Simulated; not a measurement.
# Ba3Cr: a trial structure relaxed, part 3 of 4

Where does Ba3Cr go from the start given, A15 type (Pm-3n, No. 223)?

DFT PBE, scalar-relativistic, plane waves, PAW.

### Step 4. The relaxation (candidate A)

input.yaml

```yaml
crystal:
  lattice:
    - [7.2018466457, 0.0, 0.0]
    - [0.0, 7.2018466457, 0.0]
    - [0.0, 0.0, 7.2018466457]
  atoms:
    - { symbol: Ba, position: [0.0, 0.5, 0.25] }
    - { symbol: Ba, position: [0.0, 0.5, 0.75] }
    - { symbol: Ba, position: [0.25, 0.0, 0.5] }
    - { symbol: Ba, position: [0.75, 0.0, 0.5] }
    - { symbol: Ba, position: [0.5, 0.75, 0.0] }
    - { symbol: Ba, position: [0.5, 0.25, 0.0] }
    - { symbol: Cr, position: [0.0, 0.0, 0.0], spin: 5.19 }
    - { symbol: Cr, position: [0.5, 0.5, 0.5], spin: 5.19 }
basis:
  ecutwfc: 420
kpoints:
  mp_grid: { grid: [6, 6, 6] }
hamiltonian:
  xc: pbe
scf:
  occupations: { method: gaussian, width: 0.1 }
output:
  forces: true
  stress: true
  eigenvalues: true
  populations: true
magnetization:
  spin_polarized: true
relax:
  adjacent_minimum: "off"
  f_tol: 0.01
  max_steps: 80
  cell: { stress_tol: 0.05 }
```

Run with:

```
> dft run input.yaml --threads 1 --pin off --max-ram 2560MiB --backend cpu --events-out ev --progress --plain --runs-dir out
```

Log:

```text
Warning: RAYON_NUM_THREADS=1 ignored (pool sized by the plan → 1); use --threads N
Engine: dft, x86_64-unknown-linux-gnu
Pseudopotentials: kind: paw
Pseudopotential: Ba, paw, valence charge 10, recommended cutoff 420 eV (normal), Ba.paw
Pseudopotential: Cr, paw, valence charge 14, recommended cutoff 420 eV (normal), Cr.paw
Functional definition: PBE
  parameter kappa = 0.804
  parameter beta = 0.06672455060314922
  exchange = pbe_x(kappa = kappa, mu = beta*pi^2/3)
  correlation = pbe_c(beta = beta)
Crystal: 8 atoms, lattice volume = 373.535 Å³
Basis set: ecut = 420 eV, 7153 PW (Γ), exchange–correlation on 100×100×100 points (8 copies of the dense FFT grid, shifted against one another)
Bands: 60, of which v1, the nominal top of the filled ones, is band 44 counted from 1 (43 counted from 0)
Symmetry: 48 space group operations
Space group: Pm-3n (ITA 223), of the structure as read, at distance tolerance 7.2e-5 Å
Magnetic group: BNS 223.104 (UNI 1606), of the structure as read, at distance tolerance 7.2e-5 Å
k-points: 20 of 216
Non-local potential: Ba, projectors of the file, l = 0: 3, l = 1: 2, l = 2: 2, l = 3: 2
Non-local potential: Cr, projectors of the file, l = 0: 3, l = 1: 2, l = 2: 3, l = 3: 1
PAW form: soft (Blöchl's): semilocal exchange-correlation on the pseudo side does not see the compensation charge
PAW one-centre angular grid: Ba, 194 points (default); XC on 64 Gauss nodes
PAW one-centre angular grid: Cr, 590 points (default); XC on 64 Gauss nodes
Initial density: superposition of atomic densities (chi_scale 0.1, normalization cell, long waves kept (reshape's long-wave potential 0.00 eV rms))
Starting moments: Σ|m| = 10.38 μB on 2 of 8 sites
Initial wavefunctions: pseudopotential atomic-orbital guess
Functional: x = pbe(κ = 0.804, μ = 0.2195149727645171), c = pbe(β = 0.06672455060314922)
SCF iter   1: F=—  HF=-42421.882306 eV  |F-HF|=—  |Δ(HF+E_count)|=         —  Δρ=1.22e-1 (↑1.22e-1 ↓8.83e-3)  dr2=1.17e2  dr2_m=1.16e1  M=8.657 μB ∫|m|=8.713 μB  β_m=0.30  ethr=3.10e-3  ⟨swp⟩=14.7  Hψ=14286  notcnv=0
Mixer restart at iter 1: flushing history
preconditioner: auto → Kerker (q_TF=auto, 2.144 Å⁻¹)  [metal: Δε(μ)=0.006 eV  Ē_g=2.589 eV  σ=0.100 eV  W_gap=0.03  n_scr=80 (ndim 8)  ℏωp=9.4 eV  f_vac=0.000  D(μ)=10.03/eV (n_scr^D=80)]
spin=Collinear: Kerker preconditioning applied to the charge; magnetization (m = ρ↑ − ρ↓) channel mixes plain (no charge-response kernel on spin).
SCF iter   2: F=—  HF=-42448.332165 eV  |F-HF|=—  |Δ(HF+E_count)|=    2.64e1  Δρ=2.93e-2 (↑2.93e-2 ↓9.24e-3)  dr2=2.26e0  dr2_m=7.30e-1  M=9.652 μB ∫|m|=10.160 μB  β_m=0.28  ethr=3.10e-3  ⟨swp⟩=6.2  Hψ=9410  notcnv=0  defer=222
SCF iter   3: F=—  HF=-42448.024040 eV  |F-HF|=—  |Δ(HF+E_count)|=   3.08e-1  Δρ=1.46e-2 (↑1.46e-2 ↓6.96e-3)  dr2=9.88e-1  dr2_m=2.08e-1  M=9.537 μB ∫|m|=10.232 μB  β_m=0.62  ethr=2.57e-3  ⟨swp⟩=4.5  Hψ=5403  notcnv=0  defer=209
SCF iter   4: F=—  HF=-42448.171271 eV  |F-HF|=—  |Δ(HF+E_count)|=   1.47e-1  Δρ=4.22e-3 (↑4.22e-3 ↓1.88e-3)  dr2=4.99e-2  dr2_m=2.19e-2  M=9.395 μB ∫|m|=10.915 μB  β_m=0.80  ethr=1.12e-3  ⟨swp⟩=3.8  Hψ=5178  notcnv=0  defer=208
SCF iter   5: F=—  HF=-42448.284452 eV  |F-HF|=—  |Δ(HF+E_count)|=         —  Δρ=2.15e-3 (↑2.15e-3 ↓5.48e-4)  dr2=3.55e-2  dr2_m=4.61e-3  M=9.186 μB ∫|m|=11.391 μB  β_m=0.80  ethr=5.67e-5  ⟨swp⟩=2.9  Hψ=4863  notcnv=0  defer=212
Mixer restart at iter 5: flushing history
SCF iter   6: F=—  HF=-42448.300718 eV  |F-HF|=—  |Δ(HF+E_count)|=   1.63e-2  Δρ=2.45e-3 (↑2.45e-3 ↓6.99e-4)  dr2=1.98e-2  dr2_m=5.07e-3  M=8.976 μB ∫|m|=11.543 μB  β_m=0.57  ethr=4.03e-5  ⟨swp⟩=3.0  Hψ=4752  notcnv=0  defer=214
SCF iter   7: F=—  HF=-42448.302669 eV  |F-HF|=—  |Δ(HF+E_count)|=   1.95e-3  Δρ=5.49e-4 (↑5.49e-4 ↓5.27e-4)  dr2=9.73e-4  dr2_m=9.02e-4  M=8.960 μB ∫|m|=11.598 μB  β_m=0.74  ethr=2.25e-5  ⟨swp⟩=2.4  Hψ=4470  notcnv=0  defer=216
SCF iter   8: F=—  HF=-42448.313496 eV  |F-HF|=—  |Δ(HF+E_count)|=   1.08e-2  Δρ=4.83e-4 (↑4.83e-4 ↓4.21e-4)  dr2=1.22e-3  dr2_m=4.95e-4  M=8.759 μB ∫|m|=11.790 μB  β_m=0.87  ethr=1.11e-6  ⟨swp⟩=3.0  Hψ=4739  notcnv=0  defer=216
SCF iter   9: F=—  HF=-42448.318932 eV  |F-HF|=—  |Δ(HF+E_count)|=   5.44e-3  Δρ=3.80e-4 (↑3.80e-4 ↓1.70e-4)  dr2=7.98e-4  dr2_m=1.45e-4  M=8.612 μB ∫|m|=11.960 μB  β_m=0.94  ethr=1.11e-6  ⟨swp⟩=3.0  Hψ=4742  notcnv=0  defer=216
SCF iter  10: F=—  HF=-42448.319414 eV  |F-HF|=—  |Δ(HF+E_count)|=   4.82e-4  Δρ=7.35e-5 (↑4.87e-5 ↓7.35e-5)  dr2=3.53e-5  dr2_m=9.70e-6  M=8.572 μB ∫|m|=12.001 μB  β_m=0.94  ethr=9.07e-7  ⟨swp⟩=2.1  Hψ=3769  notcnv=0  defer=216
SCF iter  11: F=—  HF=-42448.319503 eV  |F-HF|=—  |Δ(HF+E_count)|=   8.92e-5  Δρ=3.84e-5 (↑3.84e-5 ↓3.49e-5)  dr2=7.64e-6  dr2_m=3.09e-6  M=8.563 μB ∫|m|=12.018 μB  β_m=0.95  ethr=4.01e-8  ⟨swp⟩=2.6  Hψ=4338  notcnv=0  defer=216
SCF iter  12: F=—  HF=-42448.319525 eV  |F-HF|=—  |Δ(HF+E_count)|=   2.20e-5  Δρ=1.45e-5 (↑1.45e-5 ↓8.74e-6)  dr2=8.30e-7  dr2_m=2.73e-7  M=8.556 μB ∫|m|=12.029 μB  β_m=0.97  ethr=8.69e-9  ⟨swp⟩=3.2  Hψ=4450  notcnv=0  defer=216
SCF iter  13: F=—  HF=-42448.319526 eV  |F-HF|=—  |Δ(HF+E_count)|=   1.41e-6  Δρ=1.60e-6 (↑1.60e-6 ↓1.48e-6)  dr2=3.05e-8  dr2_m=4.43e-9  M=8.554 μB ∫|m|=12.032 μB  β_m=0.99  ethr=9.43e-10  ⟨swp⟩=3.0  Hψ=4495  notcnv=0  defer=216
SCF iter  14: F=-42448.319526 eV  HF=-42448.319526 eV  |F-HF|=3.46e-9  |Δ(HF+E_count)|=   4.74e-8  Δρ=9.47e-7 (↑9.47e-7 ↓3.93e-7)  dr2=6.40e-9  dr2_m=7.39e-10  M=8.554 μB ∫|m|=12.032 μB  ethr=3.46e-11  ⟨swp⟩=14.3  Hψ=15171  notcnv=0
SCF 1 converged in 14 iterations: F = -42448.319526 eV  dr2 = 6.40e-9
relax step   1: F+E_penalty+E_count = -42448.31952649 eV  Δ(F+E_penalty+E_count) = +0.000e0 eV  max|allowed force component| = 6.302e-19 eV/Å  Δτ_max = 0.0000 Å  P = +0.192 GPa  Ω = 373.535 Å³  (14 SCF iters, dr2 threshold 1.00e-7 eV, accepted)
[... 16 lines left out ...]
relax step   2: F+E_penalty+E_count = -42448.32171268 eV  Δ(F+E_penalty+E_count) = -2.186e-3 eV  max|allowed force component| = 3.930e-18 eV/Å  Δτ_max = 0.0000 Å  P = +0.123 GPa  Ω = 375.844 Å³  energy of the carried Pulay correction = -8.339e-5 eV  (7 SCF iters, dr2 threshold 9.23e-8 eV, accepted)
[... 14 lines left out ...]
relax step   3: F+E_penalty+E_count = -42448.32318659 eV  Δ(F+E_penalty+E_count) = -1.474e-3 eV  max|allowed force component| = 1.843e-18 eV/Å  Δτ_max = 0.0000 Å  P = +0.002 GPa  Ω = 380.045 Å³  energy of the carried Pulay correction = -2.338e-4 eV  (8 SCF iters, dr2 threshold 3.80e-8 eV, accepted)
[... 15 lines left out ...]
relax step   4: F+E_penalty+E_count = -42448.32344477 eV  Δ(F+E_penalty+E_count) = -2.582e-4 eV  max|allowed force component| = 1.770e-18 eV/Å  Δτ_max = 0.0000 Å  P = +0.003 GPa  Ω = 380.045 Å³  stress off target by 2.81e-3 GPa  SCF on the basis re-selected at this cell (its energy is not comparable with the rows above)  (10 SCF iters)
basis re-selected at this cell: Δ(F+E_penalty+E_count) = -2.582e-4 eV, ΔP = +0.001 GPa vs the last step (what re-selecting the basis moved, of the pressure what is left beyond the Pulay correction that the steps carried, after the strain that the cell walked since its last selection, with what the two solves' SCF thresholds leave and, on support functions, any second-order correction that the steps lacked; it is no measure of the basis error at this ecutwfc). This SCF's stress stands 2.81e-3 GPa from its target on what of the cell is left free (relax.cell.stress_tol is 5.00e-2 GPa) and its largest allowed force component is 1.77e-18 eV/Å (relax.f_tol is 1.00e-2 eV/Å): within both
SCF converged after 10 iterations
Magnetization: 8.5016 μB (48.2508 up, 39.7492 down)
Absolute magnetization: 12.0910 μB (∫|ρ↑−ρ↓|, with the PAW one-centre terms)
Spin contamination: 1.9063 ħ² per cell (⟨S²⟩ above its minimum at these occupations)
Per-site moments (μB) at R_I (Å): [(-0.09724393188301834, 1.4939595783998605), (-0.09724393188301834, 1.4939595783998605), (-0.09724393188301785, 1.4939595783998605), (-0.09724393188301882, 1.4939595783998605), (-0.09724393188301876, 1.4939595783998605), (-0.0972439318830185, 1.4939595783998605), (4.720604999373538, 1.6702975864695073), (4.720604999373532, 1.6702975864695069)]
Free energy (F): -42448.323445 eV
Harris-Foulkes:  -42448.323445 eV  (|F-HF|=2.91e-11)
Internal energy: -42448.276092 eV  (E = F + TS)
E sigma→0 (E₀):  -42448.299768 eV
Entropy (-TS):   -0.047353 eV (-5.919 meV/atom)
Fermi energy:    6.984931 eV
--- Per-component energies (eV) ---
  E_band       = -1038.674195
  E_kinetic    = 1684.263452
  E_local      = -6629.933819  (includes V_loc(G=0)·N_el)
  E_nonlocal   = 518.488249
  E_hartree    = 2627.276571
  E_xc         = -1274.251076
  E_vxc        = -1152.190748  (∫ρ·V_xc dr)
  E_paw        = -33758.898796  (= ΣΔE_a)
  E_vpaw       = -713.855381  (= ΣTr[D̂ρ^β])
  E_aug_tail   = 0.000719  (compensation charges beyond the density's cutoff)
  E_ewald      = -5615.221392
  E_smearing   = -0.047353  (= −TS)
  E_closure    = 0.000000  (closes the sum)
  Σ components = -42448.323445   (vs F -42448.323445, Δ=0.00e0)
--- Forces (eV/Å), atoms counted from 1 ---
  atom   1  Ba     0.00000000     0.00000000    -0.00000000
  atom   2  Ba    -0.00000000    -0.00000000     0.00000000
  atom   3  Ba    -0.00000000    -0.00000000    -0.00000000
  atom   4  Ba     0.00000000     0.00000000     0.00000000
  atom   5  Ba     0.00000000    -0.00000000    -0.00000000
  atom   6  Ba     0.00000000     0.00000000     0.00000000
  atom   7  Cr     0.00000000     0.00000000    -0.00000000
  atom   8  Cr    -0.00000000    -0.00000000     0.00000000
  max |Σ_I F_I| component: 2.89e-19 eV/Å
--- Stress (GPa, compression-positive) ---
        0.002814      -0.000000       0.000000
       -0.000000       0.002814       0.000000
        0.000000       0.000000       0.002814
  P = ⅓ Tr σ = 0.0028 GPa (0.028 kbar)
--- Band table (eV; the first three rows and the last of 40) ---
  k-point 0 ↑: bands = ["-65.5341", "-65.5341", "-36.9182", "-36.9182", "-36.9182", "-36.9182", "-36.9182", "-36.9182", "-21.7151", "-21.6718", "-21.6718", "-21.5341", "-21.5341", "-21.5341", "-7.6445", "-7.6445", "-7.5259", "-7.0225", "-7.0225", "-7.0225", "-6.7232", "-6.7232", "-6.7232", "-6.7008", "-6.7008", "-6.7008", "-6.6254", "-6.6254", "-6.6254", "-6.2493", "-6.2493", "-6.2493", "3.4998", "4.6504", "5.5986", "5.5986", "5.7713", "5.7713", "5.7713", "5.8215", "5.8215", "5.8723", "5.8723", "5.8723", "6.5034", "6.5034", "6.5034", "6.8394", "6.8394", "6.8394", "7.1638", "7.1638", "7.3234", "7.6248", "7.6248", "7.6248", "7.8458", "8.5473", "8.5473", "8.5473"]
[... 3 lines left out ...]
--- Relaxed structure (3 steps of the walk, 3 accepted, 1 SCFs on fresh bases) ---
  F+E_penalty+E_count = -42448.32344477 eV   max|allowed force component| = 1.770e-18 eV/Å   (the final SCF, on the basis selected at the relaxed cell)
  cell:  # Å, volume = 380.0447 Å³
    - [7.2434403801205365, -3.611118645726067e-35, -3.5308715647099327e-34]
    - [-2.929018457088921e-34, 7.2434403801205365, 0.0]
    - [1.7654357823549663e-34, 0.0, 7.2434403801205365]
  atoms:
    - { symbol: Ba, position: [-5.832439030684242e-36, 0.5000000000000001, 0.25000000000000006] }
    - { symbol: Ba, position: [-4.718182021837106e-36, 0.5000000000000001, 0.75] }
    - { symbol: Ba, position: [0.25000000000000006, 6.668131787319598e-36, 0.5000000000000001] }
    - { symbol: Ba, position: [0.75, 1.627859848862617e-35, 0.5000000000000001] }
    - { symbol: Ba, position: [0.5000000000000001, 0.75, -1.2187186034265373e-37] }
    - { symbol: Ba, position: [0.5000000000000001, 0.25000000000000006, 2.9597451797502155e-37] }
    - { symbol: Cr, position: [6.563670192740179e-36, -2.2459242834575146e-36, 4.352566440809139e-37] }
    - { symbol: Cr, position: [0.5000000000000001, 0.5000000000000001, 0.5000000000000001] }
--- Löwdin populations: 8 sites ---
  site symbol       q [e]    m [muB]
     0     Ba      9.1241    -0.0789
     1     Ba      9.1241    -0.0789
     2     Ba      9.1241    -0.0789
     3     Ba      9.1241    -0.0789
     4     Ba      9.1241    -0.0789
     5     Ba      9.1241    -0.0789
     6     Cr     14.4430     4.8192
     7     Cr     14.4430     4.8192
  spilling = 0.049652 (of n_electrons = 88.000000)
```

Wall time 3.4 min (1 thread of Intel Xeon 6975P-C (Granite Rapids), shared host); peak memory 1.1 GiB.

Step by step:

| step | E - E(step 1) (eV/cell) | largest force component (eV/Å) | pressure (GPa) | volume (Å³) |
| --- | --- | --- | --- | --- |
| 1 | 0.0000 | 0.0000 | 0.19 | 373.54 |
| 2 | -0.0022 | 0.0000 | 0.12 | 375.84 |
| 3 | -0.0037 | 0.0000 | 0.00 | 380.04 |
| 4 | -0.0039 | 0.0000 | 0.00 | 380.04 |

Step 1 is the start. Step 4 repeats the geometry before it on a plane-wave basis chosen anew for that cell, so its energy need not be comparable with the rows above.

|  | before | after | change |
| --- | --- | --- | --- |
| a (Å) | 7.202 | 7.243 | +0.6 % |
| b (Å) | 7.202 | 7.243 | +0.6 % |
| c (Å) | 7.202 | 7.243 | +0.6 % |
| volume (Å³/atom) | 46.69 | 47.51 | +1.7 % |
| shortest distance (Å) | 3.601 | 3.622 | +0.6 % |
| space group (0.01 Å) | Pm-3n | Pm-3n | same |

The run keeps the 48 symmetry operations of the start, so it could not have lowered the symmetry.

Per atom:

```csv
atom,moment in the atom's sphere (μB),Löwdin electrons
Ba1,-0.10,9.12
Ba2,-0.10,9.12
Ba3,-0.10,9.12
Ba4,-0.10,9.12
Ba5,-0.10,9.12
Ba6,-0.10,9.12
Cr7,4.72,14.44
Cr8,4.72,14.44
```

The Löwdin counts miss 4.37 of the 88 electrons, which the atomic orbitals do not span, so they are no charges.

[end of part 3 of 4]
